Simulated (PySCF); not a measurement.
# C3H7Br: the cost of one run

Programs: PySCF 2.14.0, with routines of our own; each step states its level. All values are computed. Atoms count from 0.

## 1. The starting structure

11 atoms, charge 0, multiplicity 1; geometry from: GFN2-xTB.

## 2. Optimising the geometry at PBE0-D3(BJ)/def2-SVP

What the job is given:

```
{"job": {"xc": "PBE0", "basis": "def2-SVP", "d3": "d3bj", "grid": 1, "maxiter": 30, "shake": 0.01, "kind": "geom"}, "charge": 0, "multiplicity": 1}
C     -0.947990     0.586700     0.313960
C     -0.300440    -0.595210    -0.339390
C      1.002390    -0.232660    -1.007160
Br     2.397820     0.322880     0.311450
H     -0.337610     1.024430     1.078080
H     -1.167620     1.391120    -0.432410
H     -1.903910     0.317430     0.759750
H     -0.110290    -1.361780     0.407370
H     -0.949130    -1.002560    -1.090420
H      1.452230    -1.083020    -1.514510
H      0.902670     0.606830    -1.674340
```

Started as:

```console
> OMP_NUM_THREADS=1 python heavy_run.py task.json out
```

One launch serves the whole session: the jobs run in the order shown.

**Question.** How long does this first job take on 1 thread of Intel Xeon Platinum 8488C, shared host, and how much memory does it need?

About 20 s, with a peak of 0.46 GiB.
